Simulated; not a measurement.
# GaH2: one candidate structure, part 2 of 3

Where does GaH2 go from the start given, random cell with space group Cmc2_1 (No. 36)?

DFT PBE, scalar-relativistic, plane waves, PAW.

## (3) Coarse relaxation (candidate A)

input.yaml

```yaml
crystal:
  lattice:
    - [2.5217438935, -2.5228277983, 0.0]
    - [2.5217438935, 2.5228277983, 0.0]
    - [0.0, 0.0, 5.3205013828]
  atoms:
    - { symbol: Ga, position: [0.0073311971, 0.9926688029, 0.25] }
    - { symbol: Ga, position: [0.9926688029, 0.0073311971, 0.75] }
    - { symbol: H, position: [0.0034664637, 0.4948971394, 0.25] }
    - { symbol: H, position: [0.5051028606, 0.9965335363, 0.25] }
    - { symbol: H, position: [0.9965335363, 0.5051028606, 0.75] }
    - { symbol: H, position: [0.4948971394, 0.0034664637, 0.75] }
basis:
  ecutwfc: 420
kpoints:
  mp_grid: { grid: [6, 6, 4] }
hamiltonian:
  xc: pbe
scf:
  occupations: { method: gaussian, width: 0.1 }
  lower_state_search: "off"
output:
  forces: true
  stress: true
  eigenvalues: true
relax:
  adjacent_minimum: "off"
  f_tol: 0.04
  max_steps: 70
  cell: { stress_tol: 0.4 }
```

Run with:

```bash
> dft run input.yaml --threads 1 --pin off --max-ram 2560MiB --backend cpu --events-out ev --progress --plain --runs-dir out
```

Log:

```text
Warning: RAYON_NUM_THREADS=1 ignored (pool sized by the plan → 1); use --threads N
Engine: dft, aarch64-unknown-linux-gnu
Pseudopotentials: kind: paw
Pseudopotential: Ga, paw, valence charge 13, recommended cutoff 420 eV (normal), Ga.paw
Pseudopotential: H, paw, valence charge 1, recommended cutoff 420 eV (normal), H.paw
Functional definition: PBE
  parameter kappa = 0.804
  parameter beta = 0.06672455060314922
  exchange = pbe_x(kappa = kappa, mu = beta*pi^2/3)
  correlation = pbe_c(beta = beta)
Crystal: 6 atoms, lattice volume = 67.697 Å³
Basis set: ecut = 420 eV, 1293 PW (Γ), exchange–correlation on 48×48×72 points (8 copies of the dense FFT grid, shifted against one another)
Bands: 21, of which v1, the nominal top of the filled ones, is band 15 counted from 1 (14 counted from 0)
Symmetry: 8 space group operations
Space group: Cmcm (ITA 63), of the structure as read, at distance tolerance 4.1e-5 Å
k-points: 39 of 144
Non-local potential: Ga, projectors of the file, l = 0: 2, l = 1: 2, l = 2: 3, l = 3: 1
Non-local potential: H, projectors of the file, l = 0: 2, l = 1: 1
PAW form: soft (Blöchl's): semilocal exchange-correlation on the pseudo side does not see the compensation charge
PAW one-centre angular grid: Ga, 590 points (default); XC on 64 Gauss nodes
PAW one-centre angular grid: H, 110 points (default); XC on 64 Gauss nodes
Initial density: superposition of atomic densities (neutral atoms: chi_scale 0, normalization atom), corrected by the library's trained network
Initial wavefunctions: pseudopotential atomic-orbital guess
Functional: x = pbe(κ = 0.804, μ = 0.2195149727645171), c = pbe(β = 0.06672455060314922)
SCF iter   1: F=—  HF=-7627.379402 eV  |F-HF|=—  |Δ(HF+E_count)|=         —  Δρ=8.45e-3  dr2=6.72e-2  ethr=1.77e-3  ⟨swp⟩=5.2  Hψ=3636  notcnv=0  defer=4
preconditioner: auto → LDOS  [metal: Δε(μ)=0.117 eV  Ē_g=16.550 eV  σ=0.100 eV  W_gap=0.45  n_scr=16 (ndim 8)  ℏωp=24.7 eV  f_vac=0.091  D(μ)=1.83/eV (n_scr^D=14)  β→1.0]
SCF iter   2: F=—  HF=-7627.357332 eV  |F-HF|=—  |Δ(HF+E_count)|=   2.21e-2  Δρ=2.98e-3  dr2=4.84e-3  ethr=2.24e-4  ⟨swp⟩=2.1  Hψ=1397  notcnv=0  defer=41
SCF iter   3: F=—  HF=-7627.360446 eV  |F-HF|=—  |Δ(HF+E_count)|=   3.11e-3  Δρ=2.23e-3  dr2=1.75e-3  ethr=1.61e-5  ⟨swp⟩=2.0  Hψ=1534  notcnv=0  defer=41
SCF iter   4: F=—  HF=-7627.359063 eV  |F-HF|=—  |Δ(HF+E_count)|=   1.38e-3  Δρ=7.73e-4  dr2=4.00e-4  ethr=5.82e-6  ⟨swp⟩=2.0  Hψ=1358  notcnv=0  defer=41
SCF iter   5: F=—  HF=-7627.358940 eV  |F-HF|=—  |Δ(HF+E_count)|=   1.23e-4  Δρ=1.89e-4  dr2=2.82e-5  ethr=1.33e-6  ⟨swp⟩=2.0  Hψ=1348  notcnv=0  defer=41
SCF iter   6: F=—  HF=-7627.358917 eV  |F-HF|=—  |Δ(HF+E_count)|=   2.30e-5  Δρ=2.47e-5  dr2=4.03e-7  ethr=9.40e-8  ⟨swp⟩=2.0  Hψ=1363  notcnv=0  defer=41
SCF iter   7: F=-7627.358917 eV  HF=-7627.358917 eV  |F-HF|=3.55e-9  |Δ(HF+E_count)|=   8.36e-8  Δρ=5.00e-6  dr2=1.08e-8  ethr=3.33e-10  ⟨swp⟩=8.4  Hψ=3798  notcnv=0
SCF 1 converged in 7 iterations: F = -7627.358917 eV  dr2 = 1.08e-8
relax step   1: F+E_penalty+E_count = -7627.35891678 eV  Δ(F+E_penalty+E_count) = +0.000e0 eV  max|allowed force component| = 1.078e-2 eV/Å  Δτ_max = 0.0000 Å  P = -0.559 GPa  Ω = 67.697 Å³  (7 SCF iters, dr2 threshold 1.00e-7 eV, accepted)
Crystal: 6 atoms, lattice volume = 67.797 Å³
Basis set: ecut = 420 eV, 1295 PW (Γ), exchange–correlation on 48×48×72 points (8 copies of the dense FFT grid, shifted against one another)
Initial density: handed on by an earlier stage of this run
Initial wavefunctions: those handed on with the density
iter 1 solved again at ethr=3.81e-6 eV; its pass at ethr=3.10e-3 eV (dr2=1.14e-3 eV) is discarded
SCF iter   1: F=—  HF=-7627.395341 eV  |F-HF|=—  |Δ(HF+E_count)|=         —  Δρ=1.69e-3  dr2=1.09e-3  ethr=3.81e-6  ⟨swp⟩=1.9  Hψ=5114  notcnv=0
preconditioner: auto → LDOS  [metal: Δε(μ)=0.030 eV  Ē_g=16.585 eV  σ=0.100 eV  W_gap=0.17  n_scr=16 (ndim 8)  ℏωp=24.7 eV  f_vac=0.085  D(μ)=3.36/eV (n_scr^D=36)  β→1.0]
SCF iter   2: F=—  HF=-7627.395447 eV  |F-HF|=—  |Δ(HF+E_count)|=   1.06e-4  Δρ=4.79e-4  dr2=8.79e-5  ethr=3.65e-6  ⟨swp⟩=2.4  Hψ=1387  notcnv=0
SCF iter   3: F=—  HF=-7627.395538 eV  |F-HF|=—  |Δ(HF+E_count)|=   9.14e-5  Δρ=3.90e-4  dr2=6.04e-5  ethr=2.93e-7  ⟨swp⟩=2.0  Hψ=1408  notcnv=0
SCF iter   4: F=—  HF=-7627.395483 eV  |F-HF|=—  |Δ(HF+E_count)|=   5.54e-5  Δρ=9.72e-5  dr2=3.35e-6  ethr=2.01e-7  ⟨swp⟩=2.0  Hψ=1399  notcnv=0
SCF iter   5: F=-7627.395482 eV  HF=-7627.395482 eV  |F-HF|=6.88e-10  |Δ(HF+E_count)|=   7.45e-7  Δρ=1.87e-5  dr2=1.83e-7  ethr=2.00e-9  ⟨swp⟩=6.8  Hψ=4171  notcnv=0
SCF 2 converged in 5 iterations: F = -7627.395482 eV  dr2 = 1.83e-7
relax step   2: F+E_penalty+E_count = -7627.39548221 eV  Δ(F+E_penalty+E_count) = -3.657e-2 eV  max|allowed force component| = 3.505e-2 eV/Å  Δτ_max = 0.0053 Å  P = -0.573 GPa  Ω = 67.797 Å³  energy of the carried Pulay correction = -1.157e-5 eV  (5 SCF iters, dr2 threshold 6.00e-7 eV, accepted)
Crystal: 6 atoms, lattice volume = 65.690 Å³
Basis set: ecut = 420 eV, 1279 PW (Γ), exchange–correlation on 48×48×72 points (8 copies of the dense FFT grid, shifted against one another)
iter 1 solved again at ethr=1.04e-4 eV; its pass at ethr=3.10e-3 eV (dr2=3.11e-2 eV) is discarded
SCF iter   1: F=—  HF=-7627.377947 eV  |F-HF|=—  |Δ(HF+E_count)|=         —  Δρ=8.16e-3  dr2=3.15e-2  ethr=1.04e-4  ⟨swp⟩=1.5  Hψ=5737  notcnv=0
preconditioner: auto → LDOS  [metal: Δε(μ)=0.049 eV  Ē_g=16.763 eV  σ=0.100 eV  W_gap=0.26  n_scr=16 (ndim 8)  ℏωp=25.1 eV  f_vac=0.065  D(μ)=1.79/eV (n_scr^D=16)  β→1.0]
SCF iter   2: F=—  HF=-7627.372032 eV  |F-HF|=—  |Δ(HF+E_count)|=   5.91e-3  Δρ=1.84e-3  dr2=1.51e-3  ethr=1.04e-4  ⟨swp⟩=2.1  Hψ=1245  notcnv=0
SCF iter   3: F=—  HF=-7627.372381 eV  |F-HF|=—  |Δ(HF+E_count)|=   3.49e-4  Δρ=8.78e-4  dr2=4.14e-4  ethr=5.05e-6  ⟨swp⟩=2.0  Hψ=1408  notcnv=0
SCF iter   4: F=—  HF=-7627.372102 eV  |F-HF|=—  |Δ(HF+E_count)|=   2.79e-4  Δρ=4.07e-4  dr2=5.35e-5  ethr=1.38e-6  ⟨swp⟩=2.2  Hψ=1465  notcnv=0
SCF iter   5: F=—  HF=-7627.372061 eV  |F-HF|=—  |Δ(HF+E_count)|=   4.08e-5  Δρ=9.25e-5  dr2=2.37e-6  ethr=1.78e-7  ⟨swp⟩=2.2  Hψ=1463  notcnv=0
SCF iter   6: F=-7627.372063 eV  HF=-7627.372063 eV  |F-HF|=1.27e-7  |Δ(HF+E_count)|=   2.09e-6  Δρ=1.87e-5  dr2=1.35e-7  ethr=2.00e-9  ⟨swp⟩=7.3  Hψ=4539  notcnv=0
SCF 3 converged in 6 iterations: F = -7627.372063 eV  dr2 = 1.35e-7
relax step   3: F+E_penalty+E_count = -7627.37206311 eV  Δ(F+E_penalty+E_count) = +2.342e-2 eV  max|allowed force component| = 2.762e-1 eV/Å  Δτ_max = 0.0380 Å  P = +3.239 GPa  Ω = 65.690 Å³  energy of the carried Pulay correction = +2.334e-3 eV  (6 SCF iters, dr2 threshold 6.00e-7 eV, rejected (line search))
Crystal: 6 atoms, lattice volume = 68.048 Å³
Basis set: ecut = 420 eV, 1303 PW (Γ), exchange–correlation on 48×48×72 points (8 copies of the dense FFT grid, shifted against one another)
iter 1 solved again at ethr=8.57e-5 eV; its pass at ethr=3.10e-3 eV (dr2=2.57e-2 eV) is discarded
SCF iter   1: F=—  HF=-7627.427876 eV  |F-HF|=—  |Δ(HF+E_count)|=         —  Δρ=6.93e-3  dr2=2.62e-2  ethr=8.57e-5  ⟨swp⟩=1.7  Hψ=5057  notcnv=0
preconditioner: auto → LDOS  [insulator: Δε(μ)=0.114 eV  Ē_g=16.661 eV  σ=0.100 eV  W_gap=0.58  n_scr=16 (ndim 8)  ℏωp=24.7 eV  f_vac=0.095  D(μ)=1.46/eV (n_scr^D=6)  ε∞_Penn≈3.2  β→1.0]
SCF iter   2: F=—  HF=-7627.422156 eV  |F-HF|=—  |Δ(HF+E_count)|=   5.72e-3  Δρ=1.83e-3  dr2=1.90e-3  ethr=8.57e-5  ⟨swp⟩=3.0  Hψ=1632  notcnv=0
SCF iter   3: F=—  HF=-7627.422239 eV  |F-HF|=—  |Δ(HF+E_count)|=   8.35e-5  Δρ=1.25e-3  dr2=7.28e-4  ethr=6.35e-6  ⟨swp⟩=2.0  Hψ=1406  notcnv=0
SCF iter   4: F=—  HF=-7627.421697 eV  |F-HF|=—  |Δ(HF+E_count)|=   5.42e-4  Δρ=3.10e-4  dr2=4.44e-5  ethr=2.43e-6  ⟨swp⟩=2.0  Hψ=1406  notcnv=0
SCF iter   5: F=—  HF=-7627.421657 eV  |F-HF|=—  |Δ(HF+E_count)|=   3.95e-5  Δρ=8.05e-5  dr2=1.90e-6  ethr=1.48e-7  ⟨swp⟩=2.0  Hψ=1381  notcnv=0
SCF iter   6: F=—  HF=-7627.421656 eV  |F-HF|=—  |Δ(HF+E_count)|=   1.31e-6  Δρ=1.03e-5  dr2=3.17e-8  ethr=6.32e-9  ⟨swp⟩=2.0  Hψ=1016  notcnv=0
SCF iter   7: F=-7627.421656 eV  HF=-7627.421656 eV  |F-HF|=5.73e-10  |Δ(HF+E_count)|=   5.05e-8  Δρ=9.38e-7  dr2=2.65e-10  ethr=1.28e-11  ⟨swp⟩=6.2  Hψ=4210  notcnv=0
SCF 4 converged in 7 iterations: F = -7627.421656 eV  dr2 = 2.65e-10
relax step   4: F+E_penalty+E_count = -7627.42165577 eV  Δ(F+E_penalty+E_count) = -2.617e-2 eV  max|allowed force component| = 4.643e-2 eV/Å  Δτ_max = 0.0125 Å  P = -0.566 GPa  Ω = 68.048 Å³  energy of the carried Pulay correction = -1.659e-4 eV  (7 SCF iters, accepted)
Crystal: 6 atoms, lattice volume = 67.793 Å³
iter 1 solved again at ethr=7.13e-6 eV; its pass at ethr=3.10e-3 eV (dr2=2.14e-3 eV) is discarded
SCF iter   1: F=—  HF=-7627.427555 eV  |F-HF|=—  |Δ(HF+E_count)|=         —  Δρ=2.01e-3  dr2=2.20e-3  ethr=7.13e-6  ⟨swp⟩=2.0  Hψ=5426  notcnv=0
preconditioner: auto → LDOS  [metal: Δε(μ)=0.029 eV  Ē_g=16.644 eV  σ=0.100 eV  W_gap=0.16  n_scr=16 (ndim 8)  ℏωp=24.7 eV  f_vac=0.080  D(μ)=1.60/eV (n_scr^D=6)  β→1.0]
SCF iter   2: F=—  HF=-7627.427095 eV  |F-HF|=—  |Δ(HF+E_count)|=   4.60e-4  Δρ=4.44e-4  dr2=7.83e-5  ethr=7.13e-6  ⟨swp⟩=2.0  Hψ=990  notcnv=0
SCF iter   3: F=—  HF=-7627.427113 eV  |F-HF|=—  |Δ(HF+E_count)|=   1.87e-5  Δρ=1.25e-4  dr2=9.81e-6  ethr=2.61e-7  ⟨swp⟩=2.3  Hψ=1363  notcnv=0
SCF iter   4: F=—  HF=-7627.427112 eV  |F-HF|=—  |Δ(HF+E_count)|=   1.81e-6  Δρ=6.54e-5  dr2=1.88e-6  ethr=3.27e-8  ⟨swp⟩=2.0  Hψ=1406  notcnv=0
SCF iter   5: F=-7627.427110 eV  HF=-7627.427110 eV  |F-HF|=6.99e-8  |Δ(HF+E_count)|=   1.61e-6  Δρ=1.48e-5  dr2=1.12e-7  ethr=2.00e-9  ⟨swp⟩=7.3  Hψ=4543  notcnv=0
SCF 5 converged in 5 iterations: F = -7627.427110 eV  dr2 = 1.12e-7
relax step   5: F+E_penalty+E_count = -7627.42710996 eV  Δ(F+E_penalty+E_count) = -5.454e-3 eV  max|allowed force component| = 9.180e-3 eV/Å  Δτ_max = 0.0109 Å  P = +0.371 GPa  Ω = 67.793 Å³  energy of the carried Pulay correction = +1.550e-4 eV  (5 SCF iters, dr2 threshold 6.00e-7 eV, accepted)
Crystal: 6 atoms, lattice volume = 68.044 Å³
Basis set: ecut = 420 eV, 1319 PW (Γ), exchange–correlation on 48×48×72 points (8 copies of the dense FFT grid, shifted against one another)
iter 1 solved again at ethr=4.90e-6 eV; its pass at ethr=3.10e-3 eV (dr2=1.47e-3 eV) is discarded
SCF iter   1: F=—  HF=-7627.428034 eV  |F-HF|=—  |Δ(HF+E_count)|=         —  Δρ=1.79e-3  dr2=1.55e-3  ethr=4.90e-6  ⟨swp⟩=2.0  Hψ=4718  notcnv=0
preconditioner: auto → LDOS  [metal: Δε(μ)=0.081 eV  Ē_g=16.635 eV  σ=0.100 eV  W_gap=0.43  n_scr=16 (ndim 8)  ℏωp=24.7 eV  f_vac=0.086  D(μ)=1.48/eV (n_scr^D=6)  β→1.0]
SCF iter   2: F=—  HF=-7627.427685 eV  |F-HF|=—  |Δ(HF+E_count)|=   3.49e-4  Δρ=3.81e-4  dr2=1.09e-4  ethr=4.90e-6  ⟨swp⟩=2.2  Hψ=1082  notcnv=0
SCF iter   3: F=—  HF=-7627.427647 eV  |F-HF|=—  |Δ(HF+E_count)|=   3.88e-5  Δρ=1.30e-4  dr2=1.10e-5  ethr=3.63e-7  ⟨swp⟩=2.0  Hψ=1406  notcnv=0
SCF iter   4: F=—  HF=-7627.427644 eV  |F-HF|=—  |Δ(HF+E_count)|=   3.11e-6  Δρ=4.20e-5  dr2=8.40e-7  ethr=3.68e-8  ⟨swp⟩=2.0  Hψ=1406  notcnv=0
SCF iter   5: F=-7627.427643 eV  HF=-7627.427643 eV  |F-HF|=3.68e-8  |Δ(HF+E_count)|=   4.37e-7  Δρ=1.45e-5  dr2=7.36e-8  ethr=2.00e-9  ⟨swp⟩=6.8  Hψ=4397  notcnv=0
SCF 6 converged in 5 iterations: F = -7627.427643 eV  dr2 = 7.36e-8
relax step   6: F+E_penalty+E_count = -7627.42764311 eV  Δ(F+E_penalty+E_count) = -5.331e-4 eV  max|allowed force component| = 2.942e-3 eV/Å  Δτ_max = 0.0155 Å  P = -0.056 GPa  Ω = 68.044 Å³  energy of the carried Pulay correction = -1.079e-4 eV  (5 SCF iters, dr2 threshold 6.00e-7 eV, accepted)
Basis set: ecut = 420 eV, 1319 PW (Γ), exchange–correlation on 48×48×80 points (8 copies of the dense FFT grid, shifted against one another)
Initial wavefunctions: pseudopotential atomic-orbital guess (no wavefunctions were taken with the density)
iter 1 solved again at ethr=6.41e-7 eV; its pass at ethr=3.10e-3 eV (dr2=1.92e-4 eV) is discarded
SCF iter   1: F=—  HF=-7627.425104 eV  |F-HF|=—  |Δ(HF+E_count)|=         —  Δρ=6.31e-4  dr2=7.50e-6  ethr=6.41e-7  ⟨swp⟩=2.5  Hψ=5306  notcnv=0
preconditioner: auto → LDOS  [metal: Δε(μ)=0.073 eV  Ē_g=16.633 eV  σ=0.100 eV  W_gap=0.39  n_scr=16 (ndim 8)  ℏωp=24.7 eV  f_vac=0.081  D(μ)=1.50/eV (n_scr^D=6)  β→1.0]
SCF iter   2: F=—  HF=-7627.429060 eV  |F-HF|=—  |Δ(HF+E_count)|=   3.96e-3  Δρ=2.53e-5  dr2=3.79e-7  ethr=2.50e-8  ⟨swp⟩=2.7  Hψ=1407  notcnv=0
SCF iter   3: F=—  HF=-7627.429060 eV  |F-HF|=—  |Δ(HF+E_count)|=   7.59e-7  Δρ=3.25e-5  dr2=3.62e-7  ethr=1.26e-9  ⟨swp⟩=2.0  Hψ=1407  notcnv=0
SCF iter   4: F=—  HF=-7627.429059 eV  |F-HF|=—  |Δ(HF+E_count)|=   3.42e-7  Δρ=2.61e-6  dr2=5.65e-9  ethr=1.21e-9  ⟨swp⟩=2.0  Hψ=1397  notcnv=0
SCF iter   5: F=-7627.429059 eV  HF=-7627.429059 eV  |F-HF|=2.00e-11  |Δ(HF+E_count)|=  3.57e-10  Δρ=3.38e-7  dr2=1.07e-10  ethr=1.28e-11  ⟨swp⟩=4.1  Hψ=2616  notcnv=0
SCF 7 converged in 5 iterations: F = -7627.429059 eV  dr2 = 1.07e-10
relax step   7: F+E_penalty+E_count = -7627.42905931 eV  Δ(F+E_penalty+E_count) = -1.416e-3 eV  max|allowed force component| = 2.952e-3 eV/Å  Δτ_max = 0.0000 Å  P = -0.052 GPa  Ω = 68.044 Å³  stress off target by 1.28e-1 GPa  SCF on the basis re-selected at this cell (its energy is not comparable with the rows above)  (5 SCF iters)
basis re-selected at this cell: Δ(F+E_penalty+E_count) = -1.416e-3 eV, ΔP = +0.003 GPa vs the last step (what re-selecting the basis moved, of the pressure what is left beyond the Pulay correction that the steps carried, after the strain that the cell walked since its last selection, with what the two solves' SCF thresholds leave and, on support functions, any second-order correction that the steps lacked; it is no measure of the basis error at this ecutwfc). The dense FFT grid was sized anew with the basis: this SCF ran on 24×24×40 points, the steps before it on 24×24×36, so part of this shift can come from that change (see relax.cell in the input reference). This SCF's stress stands 1.28e-1 GPa from its target on what of the cell is left free (relax.cell.stress_tol is 4.00e-1 GPa) and its largest allowed force component is 2.95e-3 eV/Å (relax.f_tol is 4.00e-2 eV/Å): within both
SCF converged after 5 iterations
Free energy (F): -7627.429059 eV
Harris-Foulkes:  -7627.429059 eV  (|F-HF|=2.00e-11)
Internal energy: -7627.421565 eV  (E = F + TS)
E sigma→0 (E₀):  -7627.425312 eV
Entropy (-TS):   -0.007494 eV (-1.249 meV/atom)
Fermi energy:    4.351885 eV
--- Per-component energies (eV) ---
  E_band       = -213.775704
  E_kinetic    = 283.145853
  E_local      = -4470.201941  (includes V_loc(G=0)·N_el)
  E_nonlocal   = 853.837524
  E_hartree    = 2051.202236
  E_xc         = -172.455227
  E_vxc        = -160.211754  (∫ρ·V_xc dr)
  E_paw        = -3978.352687  (= ΣΔE_a)
  E_vpaw       = -822.745358  (= ΣTr[D̂ρ^β])
  E_aug_tail   = -0.005067  (compensation charges beyond the density's cutoff)
  E_ewald      = -2194.592255
  E_smearing   = -0.007494  (= −TS)
  E_closure    = -0.000000  (closes the sum)
  Σ components = -7627.429059   (vs F -7627.429059, Δ=0.00e0)
--- Forces (eV/Å), atoms counted from 1 ---
  atom   1  Ga     0.00000000    -0.00295188     0.00000000
  atom   2  Ga     0.00000000     0.00295188     0.00000000
  atom   3  H     -0.00140390     0.00107705    -0.00000000
  atom   4  H      0.00140390     0.00107705     0.00000000
  atom   5  H      0.00140390    -0.00107705     0.00000000
  atom   6  H     -0.00140390    -0.00107705    -0.00000000
  max |Σ_I F_I| component: 4.34e-19 eV/Å
--- Stress (GPa, compression-positive) ---
       -0.127860       0.000000      -0.000000
        0.000000      -0.124248       0.000000
       -0.000000       0.000000       0.095934
  P = ⅓ Tr σ = -0.0521 GPa (-0.521 kbar)
--- Band table (eV; the first three rows and the last of 39) ---
  k-point 0: bands = ["-10.6964", "-10.6811", "-10.6589", "-10.4375", "-10.4375", "-10.4300", "-10.3430", "-10.3288", "-10.3112", "-10.3112", "-6.1196", "-3.4539", "2.0041", "3.5504", "4.6679", "7.5450", "7.5456", "9.6247", "10.2332", "10.2338", "13.5462"]
  k-point 1: bands = ["-10.6909", "-10.6644", "-10.6428", "-10.4654", "-10.4193", "-10.4193", "-10.3409", "-10.3309", "-10.3300", "-10.3300", "-5.8651", "-4.0897", "3.1860", "3.6883", "4.4718", "7.8191", "7.8195", "8.6500", "9.6312", "9.6313", "11.6213"]
  k-point 2: bands = ["-10.6776", "-10.6776", "-10.5526", "-10.5526", "-10.3750", "-10.3750", "-10.3750", "-10.3750", "-10.3359", "-10.3359", "-5.1304", "-5.1304", "4.0515", "4.0515", "5.8000", "5.8000", "8.5894", "8.5894", "8.5896", "8.5896", "11.8576"]
  k-point 38: bands = ["-10.4316", "-10.4316", "-10.4007", "-10.4007", "-10.4007", "-10.4007", "-10.3921", "-10.3921", "-10.3904", "-10.3904", "-0.5788", "-0.5788", "-0.5782", "-0.5782", "0.1755", "0.1755", "8.6835", "8.6835", "10.0037", "10.0037", "13.1754"]
--- Relaxed structure (6 steps of the walk, 5 accepted, 1 SCFs on fresh bases) ---
  F+E_penalty+E_count = -7627.42905931 eV   max|allowed force component| = 2.952e-3 eV/Å   (the final SCF, on the basis selected at the relaxed cell)
  cell:  # Å, volume = 68.0439 Å³
    - [2.4582268476064626, -2.4580587824292985, -9.541959361140995e-34]
    - [2.4582268476064626, 2.4580587824292985, 3.099177619834948e-33]
    - [2.2627948150749527e-33, 4.274167984030466e-33, 5.630473661895911]
  atoms:
    - { symbol: Ga, position: [0.00026556112176023827, 0.9997344388782398, 0.25] }
    - { symbol: Ga, position: [0.9997344388782398, 0.00026556112176023827, 0.75] }
    - { symbol: H, position: [0.0018182979777473518, 0.49934895339710683, 0.25] }
    - { symbol: H, position: [0.5006510466028934, 0.9981817020222529, 0.25] }
    - { symbol: H, position: [0.9981817020222529, 0.5006510466028934, 0.75] }
    - { symbol: H, position: [0.49934895339710683, 0.0018182979777473518, 0.75] }
```

It took 28 s on 1 thread of Arm Neoverse V1, shared host; peak memory 0.34 GiB.

The steps of the relaxation:

```csv
step,E - E(step 1) (eV/cell),largest force component (eV/Å),pressure (GPa),volume (Å³)
1,0.0000,0.0108,-0.56,67.70
2,-0.0366,0.0351,-0.57,67.80
3,-0.0131,0.2762,3.24,65.69
4,-0.0627,0.0464,-0.57,68.05
5,-0.0682,0.0092,0.37,67.79
6,-0.0687,0.0029,-0.06,68.04
7,-0.0701,0.0030,-0.05,68.04
```

Step 1 is the start. Step 7 repeats the geometry before it on a plane-wave basis chosen anew for that cell, so its energy need not be comparable with the rows above. Step 3 was tried and not accepted.

Lengths and angles in the start's conventional setting:

|  | before | after | change |
| --- | --- | --- | --- |
| a (Å) | 5.043 | 4.916 | -2.5 % |
| b (Å) | 5.046 | 4.916 | -2.6 % |
| c (Å) | 5.321 | 5.630 | +5.8 % |
| volume (Å³/atom) | 11.28 | 11.34 | +0.5 % |
| shortest distance (Å) | 1.776 | 1.737 | -2.2 % |
| space group (0.01 Å) | Cmcm | Cmcm | same |

Forces and stress were held to the start's 8 operations: a distortion of lower symmetry was not tested.

(Continued in part 3 of 3.)
